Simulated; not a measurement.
# NaHg2: response to strain

Aim: deform NaHg2 (zz strain of +1 %) and compute stress, forces and field gradients with LAPW, PAW and all-electron datasets made for the crystal.

Computed with an electronic-structure code (DFT PBEsol, scalar-relativistic, unless a step's input says otherwise).

## Step 1: Starting point

Symmetry: P6/mmm, No. 191, hexagonal system. Conventional cell: a = 5.029 Å, b = 5.029 Å, c = 3.230 Å, α = 90.00°, β = 90.00°, γ = 120.00°. Na (site symmetry 6/mmm) has 2 Na at 3.23 Å and 12 Hg at 3.32 Å in its first shell of neighbours. Hg (site symmetry -6m2) has 5 Hg at 2.90 to 3.23 Å and 6 Na at 3.32 Å in its first shell of neighbours.

Coordinates:

```
Na Hg
1.0
     5.02900    0.00000    0.00000
    -2.51450    4.35524    0.00000
     0.00000    0.00000    3.23040
Na Hg
1 2
Direct
  0.00000 0.00000 0.00000
  0.33333 0.66667 0.50000
  0.66667 0.33333 0.50000
```

Atoms are numbered in the order of the input: Na1, Hg2, Hg3.

## Step 2: After the deformation

Space group P6/mmm before, P6/mmm after.

## Step 3: LAPW, all electrons

input.yaml reads:

```yaml
crystal:
  lattice:
    - [5.0289992398, 0.0, 0.0]
    - [-2.5144996199, 4.3552410973, 0.0]
    - [0.0, 0.0, 3.262704]
  atoms:
    - { symbol: Na, position: [0.0, 0.0, 0.0] }
    - { symbol: Hg, position: [0.3333333333, 0.6666666667, 0.5] }
    - { symbol: Hg, position: [0.6666666667, 0.3333333333, 0.5] }
kpoints:
  mp_grid: { grid: [8, 8, 10] }
  band_path:
    path:
      - [0.0, 0.0, 0.0]
      - [0.5, 0.0, 0.0]
      - [0.3333333333, 0.3333333333, 0.0]
      - [0.0, 0.0, 0.0]
      - [0.0, 0.0, 0.5]
      - [0.5, 0.0, 0.5]
      - [0.3333333333, 0.3333333333, 0.5]
      - [0.0, 0.0, 0.5]
      - [0.5, 0.0, 0.5]
    npoints: 5
scf:
  occupations: { method: fermi_dirac, width: 0.05 }
hamiltonian:
  xc: pbesol
  pseudopotentials: { kind: all_electron, lapw: { basis_error: 0.001 } }
output:
  forces: true
  stress: true
  eigenvalues: true
```

Command:

```bash
dft run input.yaml --threads 1 --pin off --max-ram 4096MiB --backend cpu --events-out ev --progress --plain --runs-dir out
```

## Step 4: PAW on the default files

input.yaml reads:

```yaml
crystal:
  lattice:
    - [5.0289992398, 0.0, 0.0]
    - [-2.5144996199, 4.3552410973, 0.0]
    - [0.0, 0.0, 3.262704]
  atoms:
    - { symbol: Na, position: [0.0, 0.0, 0.0] }
    - { symbol: Hg, position: [0.3333333333, 0.6666666667, 0.5] }
    - { symbol: Hg, position: [0.6666666667, 0.3333333333, 0.5] }
kpoints:
  mp_grid: { grid: [8, 8, 10] }
scf:
  occupations: { method: fermi_dirac, width: 0.05 }
hamiltonian:
  xc: pbesol
  pseudopotentials: { kind: paw }
output:
  forces: true
  stress: true
  eigenvalues: true
  efg: { contact_densities: true }
  write_density: true
  write_potential: true
  elf: true
  volumetric_format: npy
```

## Step 5: All-electron PAW on datasets made for the crystal

input.yaml: that of step 4 with these lines changed.

```diff
@@ -15,3 +15,3 @@
   xc: pbesol
-  pseudopotentials: { kind: paw }
+  pseudopotentials: { kind: all_electron, datasets: crystal }
 output:
@@ -21,5 +21 @@
   efg: { contact_densities: true }
-  write_density: true
-  write_potential: true
-  elf: true
-  volumetric_format: npy
```

(Steps that only read results are left out.)

Q: Predict the outcome of this session. Wanted: pressure; largest shear or deviatoric stress.

As calculated:

| quantity | value |
| --- | --- |
| pressure | LAPW -0.40, PAW -0.40, crystal datasets -0.40 GPa |
| largest shear or deviatoric stress (LAPW) | 0.26 GPa |

In words: The largest part of the stress beyond the pressure is 0.26 GPa in size, in the zz component; the atoms are carried along and not relaxed. No run of the undeformed cell stands beside it, so pressure and stress hold what the given cell had before the change, as far as its symmetry allows. PAW: stress within 0.01 GPa of LAPW. Crystal datasets: stress within 0.01 GPa of LAPW. Spin-orbit coupling is left out, though the cell holds Hg; in elements this heavy it can shift bands and gaps by tenths of an eV.

Time and hardware: 3 timed runs behind this (inputs of 3 atoms) took 10 to 68 s of wall time each, on one thread of Arm Neoverse V1. The hosts were shared, and the program was a development build.
